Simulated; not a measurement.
# Sn2C3: one candidate structure, part 3 of 3

Where does Sn2C3 go from the start given, A-type sesquioxide type (P-3m1, No. 164)?

DFT PBE, scalar-relativistic, plane waves, PAW. The steps go on from the part before.

### 4 The relaxation

input.yaml reads:

```yaml
crystal:
  lattice:
    - [3.6036433101, 0.0, 0.0]
    - [-1.801821655, 3.1208466527, 0.0]
    - [0.0, 0.0, 6.3350635795]
  atoms:
    - { symbol: Sn, position: [0.3333333333, 0.6666666667, 0.2357170748] }
    - { symbol: Sn, position: [0.6666666667, 0.3333333333, 0.7642829252] }
    - { symbol: C, position: [0.0, 0.0, 0.0] }
    - { symbol: C, position: [0.3333333333, 0.6666666667, 0.6499331091] }
    - { symbol: C, position: [0.6666666667, 0.3333333333, 0.3500668909] }
basis:
  ecutwfc: 420
kpoints:
  mp_grid: { grid: [12, 12, 6] }
hamiltonian:
  xc: pbe
scf:
  occupations: { method: gaussian, width: 0.1 }
output:
  forces: true
  stress: true
  eigenvalues: true
relax:
  adjacent_minimum: "off"
  f_tol: 0.01
  max_steps: 80
  cell: { stress_tol: 0.05 }
```

Command:

```sh
$ dft run input.yaml --threads 1 --pin off --max-ram 2560MiB --backend cpu --events-out ev --progress --plain --runs-dir out
```

The program printed:

```text
Warning: RAYON_NUM_THREADS=1 ignored (pool sized by the plan → 1); use --threads N
Engine: dft, x86_64-unknown-linux-gnu
Pseudopotentials: kind: paw
Pseudopotential: Sn, paw, valence charge 14, recommended cutoff 420 eV (normal), Sn.paw
Pseudopotential: C, paw, valence charge 4, recommended cutoff 420 eV (normal), C.paw
Functional definition: PBE
  parameter kappa = 0.804
  parameter beta = 0.06672455060314922
  exchange = pbe_x(kappa = kappa, mu = beta*pi^2/3)
  correlation = pbe_c(beta = beta)
Crystal: 5 atoms, lattice volume = 71.247 Å³
Basis set: ecut = 420 eV, 1365 PW (Γ), exchange–correlation on 50×50×90 points (8 copies of the dense FFT grid, shifted against one another)
Bands: 25, of which v1, the nominal top of the filled ones, is band 20 counted from 1 (19 counted from 0)
Symmetry: 12 space group operations
Space group: P-3m1 (ITA 164), of the structure as read, at distance tolerance 4.1e-5 Å
k-points: 100 of 864
Non-local potential: Sn, projectors of the file, l = 0: 2, l = 1: 2, l = 2: 2, l = 3: 2
Non-local potential: C, projectors of the file, l = 0: 2, l = 1: 2, l = 2: 1
PAW form: soft (Blöchl's): semilocal exchange-correlation on the pseudo side does not see the compensation charge
PAW one-centre angular grid: Sn, 590 points (default); XC on 64 Gauss nodes
PAW one-centre angular grid: C, 110 points (default); XC on 64 Gauss nodes
Initial density: superposition of atomic densities (neutral atoms: chi_scale 0, normalization atom), corrected by the library's trained network
Initial wavefunctions: pseudopotential atomic-orbital guess
Functional: x = pbe(κ = 0.804, μ = 0.2195149727645171), c = pbe(β = 0.06672455060314922)
SCF iter   1: F=—  HF=-12790.847851 eV  |F-HF|=—  |Δ(HF+E_count)|=         —  Δρ=3.27e-3  dr2=4.62e-3  ethr=1.77e-3  ⟨swp⟩=6.2  Hψ=11805  notcnv=0
preconditioner: auto → Kerker (q_TF=auto, 2.478 Å⁻¹)  [metal: Δε(μ)=0.021 eV  Ē_g=16.101 eV  σ=0.100 eV  W_gap=0.12  n_scr=22 (ndim 8)  ℏωp=27.8 eV  f_vac=0.007  D(μ)=2.85/eV (n_scr^D=22)]
SCF iter   2: F=—  HF=-12790.846801 eV  |F-HF|=—  |Δ(HF+E_count)|=   1.05e-3  Δρ=1.74e-3  dr2=1.30e-3  ethr=1.16e-5  ⟨swp⟩=2.2  Hψ=4926  notcnv=0
SCF iter   3: F=—  HF=-12790.847047 eV  |F-HF|=—  |Δ(HF+E_count)|=   2.47e-4  Δρ=4.23e-4  dr2=1.07e-4  ethr=3.24e-6  ⟨swp⟩=2.1  Hψ=4481  notcnv=0
SCF iter   4: F=—  HF=-12790.847028 eV  |F-HF|=—  |Δ(HF+E_count)|=   1.93e-5  Δρ=1.64e-4  dr2=1.77e-5  ethr=2.68e-7  ⟨swp⟩=3.0  Hψ=5042  notcnv=0
SCF iter   5: F=—  HF=-12790.847031 eV  |F-HF|=—  |Δ(HF+E_count)|=   3.48e-6  Δρ=3.43e-5  dr2=6.12e-7  ethr=4.41e-8  ⟨swp⟩=2.0  Hψ=4459  notcnv=0
SCF iter   6: F=-12790.847031 eV  HF=-12790.847031 eV  |F-HF|=5.82e-8  |Δ(HF+E_count)|=   6.67e-8  Δρ=1.01e-5  dr2=7.05e-8  ethr=2.50e-10  ⟨swp⟩=7.0  Hψ=11611  notcnv=0
SCF 1 converged in 6 iterations: F = -12790.847031 eV  dr2 = 7.05e-8
relax step   1: F+E_penalty+E_count = -12790.84703112 eV  Δ(F+E_penalty+E_count) = +0.000e0 eV  max|allowed force component| = 4.918e-2 eV/Å  Δτ_max = 0.0000 Å  P = +0.274 GPa  Ω = 71.247 Å³  (6 SCF iters, dr2 threshold 1.00e-7 eV, accepted)
Crystal: 5 atoms, lattice volume = 71.799 Å³
Basis set: ecut = 420 eV, 1377 PW (Γ), exchange–correlation on 50×50×90 points (8 copies of the dense FFT grid, shifted against one another)
Initial density: handed on by an earlier stage of this run
Initial wavefunctions: those handed on with the density
iter 1 solved again at ethr=1.04e-5 eV; its pass at ethr=3.10e-3 eV (dr2=4.15e-3 eV) is discarded
SCF iter   1: F=—  HF=-12790.847982 eV  |F-HF|=—  |Δ(HF+E_count)|=         —  Δρ=1.66e-3  dr2=4.27e-3  ethr=1.04e-5  ⟨swp⟩=1.6  Hψ=14569  notcnv=0
preconditioner: auto → Kerker (q_TF=auto, 2.475 Å⁻¹)  [metal: Δε(μ)=0.020 eV  Ē_g=16.076 eV  σ=0.100 eV  W_gap=0.11  n_scr=22 (ndim 8)  ℏωp=27.7 eV  f_vac=0.009  D(μ)=2.84/eV (n_scr^D=22)]
SCF iter   2: F=—  HF=-12790.847586 eV  |F-HF|=—  |Δ(HF+E_count)|=   3.96e-4  Δρ=9.15e-4  dr2=1.32e-3  ethr=1.04e-5  ⟨swp⟩=1.0  Hψ=2500  notcnv=0
SCF iter   3: F=—  HF=-12790.847411 eV  |F-HF|=—  |Δ(HF+E_count)|=   1.74e-4  Δρ=1.13e-4  dr2=9.88e-6  ethr=3.30e-6  ⟨swp⟩=1.9  Hψ=2713  notcnv=0
SCF iter   4: F=—  HF=-12790.847417 eV  |F-HF|=—  |Δ(HF+E_count)|=   5.92e-6  Δρ=3.47e-5  dr2=1.42e-6  ethr=2.47e-8  ⟨swp⟩=2.3  Hψ=3990  notcnv=0
iter 5 did not close the SCF: its close was put off for the readings that it lacked (scf_convergence_deferred on its scf_iter line)
SCF iter   5: F=-12790.847418 eV  HF=-12790.847418 eV  |F-HF|=1.49e-7  |Δ(HF+E_count)|=   6.54e-7  Δρ=1.56e-5  dr2=4.02e-7  ethr=3.54e-9  ⟨swp⟩=2.0  Hψ=4157  notcnv=0
SCF iter   6: F=-12790.847418 eV  HF=-12790.847418 eV  |F-HF|=8.23e-9  |Δ(HF+E_count)|=   2.64e-7  Δρ=4.82e-6  dr2=3.78e-8  ethr=1.00e-9  ⟨swp⟩=2.7  Hψ=8612  notcnv=0
SCF 2 converged in 6 iterations: F = -12790.847418 eV  dr2 = 3.78e-8
relax step   2: F+E_penalty+E_count = -12790.84741829 eV  Δ(F+E_penalty+E_count) = -3.872e-4 eV  max|allowed force component| = 5.073e-2 eV/Å  Δτ_max = 0.0054 Å  P = -0.342 GPa  Ω = 71.799 Å³  energy of the carried Pulay correction = -9.707e-4 eV  (6 SCF iters, dr2 threshold 5.00e-7 eV, accepted)
Crystal: 5 atoms, lattice volume = 71.770 Å³
iter 1 solved again at ethr=1.21e-6 eV; its pass at ethr=3.10e-3 eV (dr2=4.85e-4 eV) is discarded
SCF iter   1: F=—  HF=-12790.848007 eV  |F-HF|=—  |Δ(HF+E_count)|=         —  Δρ=8.46e-4  dr2=4.97e-4  ethr=1.21e-6  ⟨swp⟩=2.0  Hψ=13221  notcnv=0
preconditioner: auto → Kerker (q_TF=auto, 2.475 Å⁻¹)  [metal: Δε(μ)=0.016 eV  Ē_g=16.071 eV  σ=0.100 eV  W_gap=0.09  n_scr=22 (ndim 8)  ℏωp=27.7 eV  f_vac=0.009  D(μ)=2.89/eV (n_scr^D=22)]
SCF iter   2: F=—  HF=-12790.847944 eV  |F-HF|=—  |Δ(HF+E_count)|=   6.35e-5  Δρ=4.28e-4  dr2=1.35e-4  ethr=1.21e-6  ⟨swp⟩=1.0  Hψ=2500  notcnv=0
SCF iter   3: F=—  HF=-12790.847922 eV  |F-HF|=—  |Δ(HF+E_count)|=   2.13e-5  Δρ=7.79e-5  dr2=3.05e-6  ethr=3.36e-7  ⟨swp⟩=2.1  Hψ=3238  notcnv=0
iter 4 did not close the SCF: its close was put off for the readings that it lacked (scf_convergence_deferred on its scf_iter line)
SCF iter   4: F=-12790.847923 eV  HF=-12790.847923 eV  |F-HF|=1.87e-7  |Δ(HF+E_count)|=   6.71e-7  Δρ=1.70e-5  dr2=3.15e-7  ethr=7.62e-9  ⟨swp⟩=2.7  Hψ=4657  notcnv=0
iter 5 did not close the SCF: its close was put off for the readings that it lacked (scf_convergence_deferred on its scf_iter line)
SCF iter   5: F=-12790.847923 eV  HF=-12790.847923 eV  |F-HF|=5.18e-9  |Δ(HF+E_count)|=   5.00e-8  Δρ=4.06e-6  dr2=1.59e-8  ethr=7.86e-10  ⟨swp⟩=2.9  Hψ=4543  notcnv=0
SCF iter   6: F=-12790.847923 eV  HF=-12790.847923 eV  |F-HF|=1.91e-10  |Δ(HF+E_count)|=  6.31e-10  Δρ=1.43e-6  dr2=1.29e-9  ethr=3.97e-11  ⟨swp⟩=2.0  Hψ=8170  notcnv=0
SCF 3 converged in 6 iterations: F = -12790.847923 eV  dr2 = 1.29e-9
relax step   3: F+E_penalty+E_count = -12790.84792297 eV  Δ(F+E_penalty+E_count) = -5.047e-4 eV  max|allowed force component| = 2.733e-2 eV/Å  Δτ_max = 0.0079 Å  P = -0.232 GPa  Ω = 71.770 Å³  energy of the carried Pulay correction = -9.201e-4 eV  (6 SCF iters, dr2 threshold 3.29e-7 eV, accepted)
Crystal: 5 atoms, lattice volume = 71.710 Å³
iter 1 solved again at ethr=3.47e-7 eV; its pass at ethr=3.10e-3 eV (dr2=1.39e-4 eV) is discarded
SCF iter   1: F=—  HF=-12790.848184 eV  |F-HF|=—  |Δ(HF+E_count)|=         —  Δρ=3.08e-4  dr2=1.47e-4  ethr=3.47e-7  ⟨swp⟩=2.0  Hψ=13684  notcnv=0
preconditioner: auto → Kerker (q_TF=auto, 2.475 Å⁻¹)  [metal: Δε(μ)=0.016 eV  Ē_g=16.076 eV  σ=0.100 eV  W_gap=0.09  n_scr=22 (ndim 8)  ℏωp=27.7 eV  f_vac=0.008  D(μ)=2.88/eV (n_scr^D=22)]
SCF iter   2: F=—  HF=-12790.848167 eV  |F-HF|=—  |Δ(HF+E_count)|=   1.66e-5  Δρ=1.63e-4  dr2=4.11e-5  ethr=3.47e-7  ⟨swp⟩=1.0  Hψ=2500  notcnv=0
SCF iter   3: F=—  HF=-12790.848162 eV  |F-HF|=—  |Δ(HF+E_count)|=   5.21e-6  Δρ=2.20e-5  dr2=2.98e-7  ethr=1.03e-7  ⟨swp⟩=2.1  Hψ=3024  notcnv=0
iter 4 did not close the SCF: its close was put off for the readings that it lacked (scf_convergence_deferred on its scf_iter line)
SCF iter   4: F=-12790.848162 eV  HF=-12790.848162 eV  |F-HF|=4.71e-9  |Δ(HF+E_count)|=   1.95e-7  Δρ=6.32e-6  dr2=3.95e-8  ethr=7.44e-10  ⟨swp⟩=2.8  Hψ=4735  notcnv=0
iter 5 did not close the SCF: its close was put off for the readings that it lacked (scf_convergence_deferred on its scf_iter line)
SCF iter   5: F=-12790.848162 eV  HF=-12790.848162 eV  |F-HF|=3.25e-9  |Δ(HF+E_count)|=   1.07e-8  Δρ=2.47e-6  dr2=9.61e-9  ethr=9.86e-11  ⟨swp⟩=2.1  Hψ=4163  notcnv=0
SCF iter   6: F=-12790.848162 eV  HF=-12790.848162 eV  |F-HF|=3.97e-10  |Δ(HF+E_count)|=   5.09e-9  Δρ=1.01e-6  dr2=2.46e-9  ethr=2.40e-11  ⟨swp⟩=1.6  Hψ=6774  notcnv=0
SCF 4 converged in 6 iterations: F = -12790.848162 eV  dr2 = 2.46e-9
relax step   4: F+E_penalty+E_count = -12790.84816231 eV  Δ(F+E_penalty+E_count) = -2.393e-4 eV  max|allowed force component| = 1.650e-2 eV/Å  Δτ_max = 0.0008 Å  P = -0.092 GPa  Ω = 71.710 Å³  energy of the carried Pulay correction = -8.145e-4 eV  (6 SCF iters, dr2 threshold 2.17e-7 eV, accepted)
Crystal: 5 atoms, lattice volume = 71.683 Å³
iter 1 solved again at ethr=6.93e-7 eV; its pass at ethr=3.10e-3 eV (dr2=2.77e-4 eV) is discarded
SCF iter   1: F=—  HF=-12790.848292 eV  |F-HF|=—  |Δ(HF+E_count)|=         —  Δρ=4.06e-4  dr2=2.83e-4  ethr=6.93e-7  ⟨swp⟩=1.0  Hψ=12084  notcnv=0
preconditioner: auto → Kerker (q_TF=auto, 2.476 Å⁻¹)  [metal: Δε(μ)=0.012 eV  Ē_g=16.080 eV  σ=0.100 eV  W_gap=0.07  n_scr=22 (ndim 8)  ℏωp=27.7 eV  f_vac=0.008  D(μ)=2.88/eV (n_scr^D=22)]
SCF iter   2: F=—  HF=-12790.848272 eV  |F-HF|=—  |Δ(HF+E_count)|=   1.97e-5  Δρ=2.10e-4  dr2=7.65e-5  ethr=6.93e-7  ⟨swp⟩=1.0  Hψ=2500  notcnv=0
SCF iter   3: F=—  HF=-12790.848262 eV  |F-HF|=—  |Δ(HF+E_count)|=   1.05e-5  Δρ=2.16e-5  dr2=3.02e-7  ethr=1.91e-7  ⟨swp⟩=1.2  Hψ=2534  notcnv=0
SCF iter   4: F=—  HF=-12790.848259 eV  |F-HF|=—  |Δ(HF+E_count)|=   2.64e-6  Δρ=5.88e-6  dr2=4.27e-8  ethr=7.56e-10  ⟨swp⟩=3.3  Hψ=4567  notcnv=0
iter 5 did not close the SCF: its close was put off for the readings that it lacked (scf_convergence_deferred on its scf_iter line)
SCF iter   5: F=-12790.848259 eV  HF=-12790.848259 eV  |F-HF|=7.89e-10  |Δ(HF+E_count)|=   5.88e-9  Δρ=2.12e-6  dr2=6.52e-9  ethr=1.07e-10  ⟨swp⟩=2.3  Hψ=3251  notcnv=0
SCF iter   6: F=-12790.848259 eV  HF=-12790.848259 eV  |F-HF|=1.15e-10  |Δ(HF+E_count)|=   2.10e-9  Δρ=7.62e-7  dr2=1.06e-9  ethr=1.63e-11  ⟨swp⟩=1.9  Hψ=8343  notcnv=0
SCF 5 converged in 6 iterations: F = -12790.848259 eV  dr2 = 1.06e-9
relax step   5: F+E_penalty+E_count = -12790.84825913 eV  Δ(F+E_penalty+E_count) = -9.682e-5 eV  max|allowed force component| = 3.150e-3 eV/Å  Δτ_max = 0.0014 Å  P = +0.009 GPa  Ω = 71.683 Å³  energy of the carried Pulay correction = -7.667e-4 eV  (6 SCF iters, dr2 threshold 3.64e-8 eV, accepted)
Initial wavefunctions: pseudopotential atomic-orbital guess (no wavefunctions were taken with the density)
iter 1 solved again at ethr=3.92e-7 eV; its pass at ethr=3.10e-3 eV (dr2=1.57e-4 eV) is discarded
SCF iter   1: F=—  HF=-12790.848922 eV  |F-HF|=—  |Δ(HF+E_count)|=         —  Δρ=2.39e-5  dr2=5.48e-8  ethr=3.92e-7  ⟨swp⟩=2.8  Hψ=17412  notcnv=0
eigensolver tolerance schedule: the retry pair's looser diagonalisation over-reported the residual by 2859.47 of it (diagonalisation noise at 0.57 of the residual, at the tolerance the schedule requests for it); recorded, not acted on — ethr = c·dr2/N_el stays at c = 1.0e-1
preconditioner: auto → Kerker (q_TF=auto, 2.476 Å⁻¹)  [metal: Δε(μ)=0.011 eV  Ē_g=16.081 eV  σ=0.100 eV  W_gap=0.06  n_scr=22 (ndim 8)  ℏωp=27.7 eV  f_vac=0.009  D(μ)=2.88/eV (n_scr^D=22)]
SCF iter   2: F=—  HF=-12790.848918 eV  |F-HF|=—  |Δ(HF+E_count)|=   3.84e-6  Δρ=1.36e-5  dr2=2.66e-8  ethr=1.37e-10  ⟨swp⟩=3.1  Hψ=5515  notcnv=0
SCF iter   3: F=—  HF=-12790.848918 eV  |F-HF|=—  |Δ(HF+E_count)|=   8.04e-8  Δρ=4.86e-6  dr2=2.69e-9  ethr=6.66e-11  ⟨swp⟩=2.0  Hψ=3513  notcnv=0
SCF iter   4: F=—  HF=-12790.848918 eV  |F-HF|=—  |Δ(HF+E_count)|=   1.33e-8  Δρ=5.02e-7  dr2=1.82e-10  ethr=6.73e-12  ⟨swp⟩=2.0  Hψ=3520  notcnv=0
SCF iter   5: F=—  HF=-12790.848918 eV  |F-HF|=—  |Δ(HF+E_count)|=  7.64e-11  Δρ=2.16e-7  dr2=6.46e-11  ethr=1.00e-12  ⟨swp⟩=1.3  Hψ=2541  notcnv=0
SCF iter   6: F=-12790.848918 eV  HF=-12790.848918 eV  |F-HF|=0.00e0  |Δ(HF+E_count)|=  7.28e-12  Δρ=7.64e-8  dr2=9.54e-12  ethr=1.00e-12  ⟨swp⟩=4.9  Hψ=8238  notcnv=0
SCF 6 converged in 6 iterations: F = -12790.848918 eV  dr2 = 9.54e-12
relax step   6: F+E_penalty+E_count = -12790.84891849 eV  Δ(F+E_penalty+E_count) = -6.594e-4 eV  max|allowed force component| = 3.021e-3 eV/Å  Δτ_max = 0.0000 Å  P = +0.022 GPa  Ω = 71.683 Å³  stress off target by 3.61e-2 GPa  SCF on the basis re-selected at this cell (its energy is not comparable with the rows above)  (6 SCF iters)
basis re-selected at this cell: Δ(F+E_penalty+E_count) = -6.594e-4 eV, ΔP = +0.012 GPa vs the last step (what re-selecting the basis moved, of the pressure what is left beyond the Pulay correction that the steps carried, after the strain that the cell walked since its last selection, with what the two solves' SCF thresholds leave and, on support functions, any second-order correction that the steps lacked; it is no measure of the basis error at this ecutwfc). This SCF's stress stands 3.61e-2 GPa from its target on what of the cell is left free (relax.cell.stress_tol is 5.00e-2 GPa) and its largest allowed force component is 3.02e-3 eV/Å (relax.f_tol is 1.00e-2 eV/Å): within both
SCF converged after 6 iterations
Free energy (F): -12790.848918 eV
Harris-Foulkes:  -12790.848918 eV  (|F-HF|=0.00e0)
Internal energy: -12790.834506 eV  (E = F + TS)
E sigma→0 (E₀):  -12790.841712 eV
Entropy (-TS):   -0.014412 eV (-2.882 meV/atom)
Fermi energy:    10.714897 eV
--- Per-component energies (eV) ---
  E_band       = -105.417155
  E_kinetic    = 620.956553
  E_local      = -1829.334598  (includes V_loc(G=0)·N_el)
  E_nonlocal   = 21.910179
  E_hartree    = 1092.687339
  E_xc         = -901.358544
  E_vxc        = -361.312492  (∫ρ·V_xc dr)
  E_paw        = -8577.762924  (= ΣΔE_a)
  E_vpaw       = -743.011442  (= ΣTr[D̂ρ^β])
  E_aug_tail   = 0.000011  (compensation charges beyond the density's cutoff)
  E_ewald      = -3217.932522
  E_smearing   = -0.014412  (= −TS)
  E_closure    = -0.000000  (closes the sum)
  Σ components = -12790.848918   (vs F -12790.848918, Δ=0.00e0)
--- Forces (eV/Å), atoms counted from 1 ---
  atom   1  Sn     0.00000000     0.00000000     0.00302080
  atom   2  Sn    -0.00000000    -0.00000000    -0.00302080
  atom   3  C     -0.00000000     0.00000000     0.00000000
  atom   4  C      0.00000000     0.00000000     0.00099726
  atom   5  C     -0.00000000    -0.00000000    -0.00099726
  max |Σ_I F_I| component: 7.40e-17 eV/Å
--- Stress (GPa, compression-positive) ---
        0.036148      -0.000000       0.000000
       -0.000000       0.036148      -0.000000
        0.000000      -0.000000      -0.007344
  P = ⅓ Tr σ = 0.0217 GPa (0.217 kbar)
--- Band table (eV; the first three rows and the last of 100) ---
  k-point 0: bands = ["-10.5402", "-10.5306", "-10.4893", "-10.4893", "-10.4841", "-10.4841", "-10.4169", "-10.4169", "-10.3860", "-10.3860", "-3.4051", "-0.8569", "0.3810", "7.3023", "8.2698", "9.3148", "9.3148", "10.3065", "10.3065", "10.4767", "10.4767", "11.8320", "12.8884", "14.0957", "15.4599"]
  k-point 1: bands = ["-10.5395", "-10.5310", "-10.4943", "-10.4943", "-10.4789", "-10.4789", "-10.4168", "-10.4168", "-10.3862", "-10.3862", "-3.3157", "-1.3233", "0.9036", "6.8189", "8.6936", "9.3319", "9.3319", "10.3145", "10.3145", "10.4519", "10.4519", "11.4217", "13.2079", "14.0411", "15.3091"]
  k-point 2: bands = ["-10.5378", "-10.5321", "-10.4993", "-10.4993", "-10.4738", "-10.4738", "-10.4164", "-10.4164", "-10.3868", "-10.3868", "-3.0491", "-2.0160", "1.6766", "6.1041", "9.3237", "9.3686", "9.3686", "10.3322", "10.3322", "10.3994", "10.3994", "10.7823", "13.3293", "14.2666", "15.0573"]
  k-point 99: bands = ["-10.5322", "-10.5322", "-10.5045", "-10.4653", "-10.4486", "-10.4486", "-10.3945", "-10.3945", "-10.3805", "-10.3741", "0.6289", "0.6289", "1.0760", "3.0804", "3.0804", "5.1866", "8.5140", "8.5161", "8.5161", "9.7333", "9.7333", "10.6172", "14.8900", "14.8900", "18.2909"]
--- Relaxed structure (5 steps of the walk, 5 accepted, 1 SCFs on fresh bases) ---
  F+E_penalty+E_count = -12790.84891849 eV   max|allowed force component| = 3.021e-3 eV/Å   (the final SCF, on the basis selected at the relaxed cell)
  cell:  # Å, volume = 71.6828 Å³
    - [3.601909467177958, -2.8853612286829405e-11, 4.406269880380152e-19]
    - [-1.800954733563991, 3.11934510072221, -8.812539760638027e-19]
    - [7.746049605445454e-19, -1.341655147458035e-18, 6.379973734658932]
  atoms:
    - { symbol: Sn, position: [0.33333333333333326, 0.6666666666666664, 0.23621639460856783] }
    - { symbol: Sn, position: [0.6666666666666665, 0.33333333333333326, 0.763783605391432] }
    - { symbol: C, position: [-2.30694682055459e-34, -3.0450905241048765e-34, 2.738288975647061e-20] }
    - { symbol: C, position: [0.33333333333333326, 0.6666666666666664, 0.6523487557832134] }
    - { symbol: C, position: [0.6666666666666665, 0.33333333333333326, 0.34765124421678656] }
```

Wall time 53 s (1 thread of Intel Xeon at 2.70GHz, shared host); peak memory 0.47 GiB.

The steps of the relaxation:

```csv
step,E - E(step 1) (eV/cell),largest force component (eV/Å),pressure (GPa),volume (Å³)
1,0.0000,0.0492,0.27,71.25
2,-0.0004,0.0507,-0.34,71.80
3,-0.0009,0.0273,-0.23,71.77
4,-0.0011,0.0165,-0.09,71.71
5,-0.0012,0.0032,0.01,71.68
6,-0.0019,0.0030,0.02,71.68
```

Step 1 is the start. Step 6 repeats the geometry before it on a plane-wave basis chosen anew for that cell, so its energy need not be comparable with the rows above.

|  | before | after | change |
| --- | --- | --- | --- |
| a (Å) | 3.604 | 3.602 | 0.0 % |
| b (Å) | 3.604 | 3.602 | 0.0 % |
| c (Å) | 6.335 | 6.380 | +0.7 % |
| volume (Å³/atom) | 14.25 | 14.34 | +0.6 % |
| shortest distance (Å) | 2.203 | 2.198 | -0.2 % |
| space group (0.01 Å) | P-3m1 | P-3m1 | same |

Forces and stress were held to the start's 12 operations: a distortion of lower symmetry was not tested.

### 5 Results

This closing draws on all 3 parts. Changes of volume or cell count from the first structure of part 1.

Formation energies count from the elements, computed with the same settings in runs not shown here.

| quantity | value |
| --- | --- |
| cell | a = 3.602 Å, b = 3.602 Å, c = 6.380 Å, α = 90.00°, β = 90.00°, γ = 120.00° |
| space group | P-3m1 (No. 164) |
| volume | 14.34 Å³/atom |
| gap on the mesh | none (metal) |
| formation energy from the elements | +2.083 eV/atom |

In words: The space group stayed P-3m1, and from the first guess the volume went from 14.50 to 14.34 Å³/atom. The formation energy of +2.08 eV/atom is positive, so the elements lie lower than this structure; another structure of the compound can lie lower.
